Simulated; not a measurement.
# BH (element-swapped structure): how the settings move a single-point run

Aim: see which settings change the result for BH (element-swapped structure), by how much, and at what cost.

Method: reference: DFT r2SCAN, plane waves, PAW, scalar-relativistic, no spin polarisation.

1 further run of the same task is left out (it didn't finish).

## Step 1: The structure to begin with

The structure is trigonal, space group P-3m1 (No. 164). The conventional cell has a = 3.202 Å, b = 3.202 Å, c = 4.515 Å, α = 90.00°, β = 90.00°, γ = 120.00°. B (site symmetry 3m) has 1 H at 1.19 Å as nearest neighbours. Around H (site symmetry 3m) lie 1 B at 1.19 Å.

As a file:

```cif
data_structure
_symmetry_space_group_name_H-M 'P 1'
_symmetry_Int_Tables_number 1
_cell_length_a 3.2022
_cell_length_b 3.2022
_cell_length_c 4.5149
_cell_angle_alpha 90.000
_cell_angle_beta 90.000
_cell_angle_gamma 120.000
_cell_volume 40.09
loop_
_atom_site_label
_atom_site_type_symbol
_atom_site_fract_x
_atom_site_fract_y
_atom_site_fract_z
_atom_site_occupancy
B1 B 0.33330 0.66670 0.07500 1
B2 B 0.66670 0.33330 0.92500 1
H1 H 0.33330 0.66670 0.33796 1
H2 H 0.66670 0.33330 0.66204 1
```

## Step 2: Reference

Input file input.yaml:

```yaml
crystal:
  lattice:
    - [3.202229, 0.0, 0.0]
    - [-1.601114, 2.773214, 0.0]
    - [0.0, 0.0, 4.514892]
  atoms:
    - { symbol: B, position: [0.3333, 0.6667, 0.075] }
    - { symbol: B, position: [0.6667, 0.3333, 0.925] }
    - { symbol: H, position: [0.3333, 0.6667, 0.337963] }
    - { symbol: H, position: [0.6667, 0.3333, 0.662037] }
  symmetry: { tolerance: 0.0003 }
kpoints:
  mp_grid: { grid: [6, 6, 4], shift: [0, 0, 0] }
magnetization:
  spin_polarized: false
scf:
  occupations: { method: fermi_dirac }
hamiltonian:
  pseudopotentials: { kind: paw }
  xc: r2scan
basis:
  ecutwfc: 500
output:
  forces: true
  stress: true
  eigenvalues: true
```

Run with:

```sh
$ dft run input.yaml --threads 1 --pin off --max-ram 2560MiB --backend cpu --events-out ev --progress --plain --runs-dir out
```

## Step 3: Changed: occupations.method methfessel_paxton, occupations.width 0.025

Edit input.yaml of step 2 so:

```diff
@@ -16,3 +16,3 @@
 scf:
-  occupations: { method: fermi_dirac }
+  occupations: { method: methfessel_paxton, width: 0.025 }
 hamiltonian:
```

## Step 4: Variant: mp_grid.grid [9, 9, 6], ecutwfc 350 eV

Edit input.yaml of step 2 so:

```diff
@@ -12,3 +12,3 @@
 kpoints:
-  mp_grid: { grid: [6, 6, 4], shift: [0, 0, 0] }
+  mp_grid: { grid: [9, 9, 6], shift: [0, 0, 0] }
 magnetization:
@@ -21,3 +21,3 @@
 basis:
-  ecutwfc: 500
+  ecutwfc: "350 eV"
 output:
```

## Step 5: Changed: eigensolver.kind davidson

Edit input.yaml of step 2 so:

```diff
@@ -17,2 +17,3 @@
   occupations: { method: fermi_dirac }
+  eigensolver: { kind: davidson }
 hamiltonian:
```

**Question.** What will these runs give? Wanted: for each run, ending; energy change; pressure; gap; force.

The runs gave:

```
                                                             run     ending        energy change  pressure (GPa)  gap (eV)  force (eV/Å)  cycles   time
                                                       reference  converged                    0           -10.6      0.00          1.07       7  1.1 s
1: occupations.method methfessel_paxton, occupations.width 0.025  converged  +3.6 meV/atom (σ→0)           -10.3      0.00          1.37       8  1.4 s
                       2: mp_grid.grid [9, 9, 6], ecutwfc 350 eV  converged        +2.8 meV/atom           -10.4      0.00          1.41       6  1.1 s
                                    3: eigensolver.kind davidson  converged         0.0 meV/atom           -10.6      0.00          1.07       7  1.2 s
```

Residual by cycle in the longest SCF loop of each run; runs are numbered as in the table. The quantity is the density residual dr2, in eV.

```
cycle  reference    run 1    run 2    run 3
    1     0.0502   0.0648   0.0844   0.0495
    2    0.00838   0.0238  0.00301  0.00847
    3    0.00258  0.00599   2.5e-4  0.00283
    4     2.4e-4   2.2e-4   4.8e-6   2.9e-4
    5     8.4e-6   3.9e-5   2.9e-7   9.8e-6
    6     1.2e-7   5.5e-6   2.1e-9   1.6e-7
    7    6.2e-10   5.7e-7        -   6.5e-9
    8          -   4.0e-8        -        -
```

Run 2 ran under the cutoff that the potentials recommend, as the log warns, so basis error is mixed into its values.

Caveats on the reference run: its mesh is coarse for a cell with so small a gap or none; the structure is made up and not relaxed.

Time and hardware: 4 of the runs behind this (inputs of 4 atoms) took 1.1 to 1.4 s of wall time each, on one thread of Intel Xeon 6975P-C (Granite Rapids). The hosts were shared with other jobs. The program was a development build.
